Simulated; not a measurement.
# B: a trial structure relaxed, part 3 of 3

Where does this trial cell of B go when cell and atoms are let free?

DFT PBE, scalar-relativistic, plane waves, PAW. The steps go on from the part before.

**5. Changing settings: ecutwfc 250 eV, chi_scale 0.0**

The input, input.yaml:

```yaml
crystal:
  lattice:
    - [-2.5178764533, 2.5178764533, 3.4983960572]
    - [2.5178764533, -2.5178764533, 3.4983960572]
    - [2.5178764533, 2.5178764533, -3.4983960572]
  atoms:
    - { symbol: B, position: [0.7471880949, 0.2523211975, 0.1418157765] }
    - { symbol: B, position: [0.1105054209, 0.6053723184, 0.8581842235] }
    - { symbol: B, position: [1.0023211975, 0.3605054209, 0.0051331026] }
    - { symbol: B, position: [0.3553723184, 0.9971880949, 0.9948668974] }
    - { symbol: B, position: [0.1105054209, 0.2523211975, 0.5051331026] }
    - { symbol: B, position: [0.7471880949, 0.6053723184, 0.4948668974] }
    - { symbol: B, position: [0.3553723184, 0.3605054209, 0.3581842235] }
    - { symbol: B, position: [1.0023211975, 0.9971880949, 0.6418157765] }
    - { symbol: B, position: [0.3458486135, 0.0097271241, 0.3361214894] }
    - { symbol: B, position: [0.6736056347, 0.0097271241, 0.6638785106] }
    - { symbol: B, position: [0.7597271241, 0.9236056347, 0.1638785106] }
    - { symbol: B, position: [0.7597271241, 0.5958486135, 0.8361214894] }
basis:
  ecutwfc: "250 eV"
kpoints:
  mp_grid: { grid: [12, 12, 12] }
hamiltonian:
  xc: pbe
scf:
  occupations: { method: gaussian, width: 0.1 }
  initial_density: { chi_scale: 0.0 }
output:
  forces: true
  eigenvalues: true
  stress: true
```

Command:

```
$ dft run input.yaml --threads 1 --pin off --max-ram 2560MiB --backend cpu --events-out ev --progress --plain --runs-dir out
```

Output (excerpt; [...] marks lines left out):

```text
Warning: basis.ecutwfc = 250 eV is below the records' recommended 420 eV, and the density's cutoff is lower with it unless basis.ecutrho_ratio is high enough to keep the records' density cutoff: compare with a run at a higher cutoff
Warning: RAYON_NUM_THREADS=1 ignored (pool sized by the plan → 1); use --threads N
[...]
Pseudopotentials: kind: paw
Pseudopotential: B, paw, valence charge 3, recommended cutoff 420 eV (normal), B.paw
Functional definition: PBE
[...]
Crystal: 12 atoms, lattice volume = 88.715 Å³
[...]
  atom   3  B     -0.01929578     0.00174098     0.02911595
  atom   4  B      0.01929578    -0.00174098     0.02911595
  atom   5  B      0.00174098    -0.01929578     0.02911595
  atom   6  B     -0.00174098     0.01929578     0.02911595
  atom   7  B     -0.01929578    -0.00174098     0.02911595
  atom   8  B      0.01929578     0.00174098     0.02911595
[...]
--- Stress (GPa, compression-positive) ---
       -0.894806       0.000000       0.000000
        0.000000      -0.894806       0.000000
        0.000000       0.000000      -0.950954
  P = ⅓ Tr σ = -0.9135 GPa (-9.135 kbar)
--- Band table (eV; the first three rows and the last of 163) ---
[...]
```

Run time: 20 s. Hardware: 1 thread of Arm Neoverse V2, shared host; peak memory 0.43 GiB.

```tsv
run	ending	energy change	pressure (GPa)	gap (eV)	force (eV/Å)	cycles	time
step 4	converged	0	0.0	0.00	0.00	-	10 min
variant	converged	+152.8 meV/atom	-0.9	0.00	0.14	8	20 s
```

Changing the cutoff and start moves the energy by +152.8 meV/atom, and the pressure goes from 0.0 to -0.9 GPa and the largest force goes from 0.00 to 0.14 eV/Å. The lower cutoff gives the higher energy: the smaller basis describes the state less well. The log warns that the cutoff is under what these potentials recommend, so the shift is basis error. These settings are too coarse to quote as the system's properties.

**6. Summary of results**

The summary covers parts 1 to 3. Changes of volume or cell count from the first structure of part 1.

```
                              quantity                                                                      value
symmetry at the end (tolerance 0.05 Å)                                               space group I4_1md (No. 109)
                     conventional cell  a = 5.036 Å, b = 5.036 Å, c = 6.997 Å, α = 90.00°, β = 90.00°, γ = 90.00°
                                volume                                                               7.39 Å³/atom
        energy over the standard state                                                              +0.49 eV/atom
                       gap on the mesh                                                               none (metal)
```

What this shows: The space group I4_1md (No. 109) is kept, and the volume per atom grows by 8.5 % from the first guess. It lies above the element's standard state, so it is metastable at best. No finished test with a distortion of lower symmetry is shown, so the end may be a saddle point.
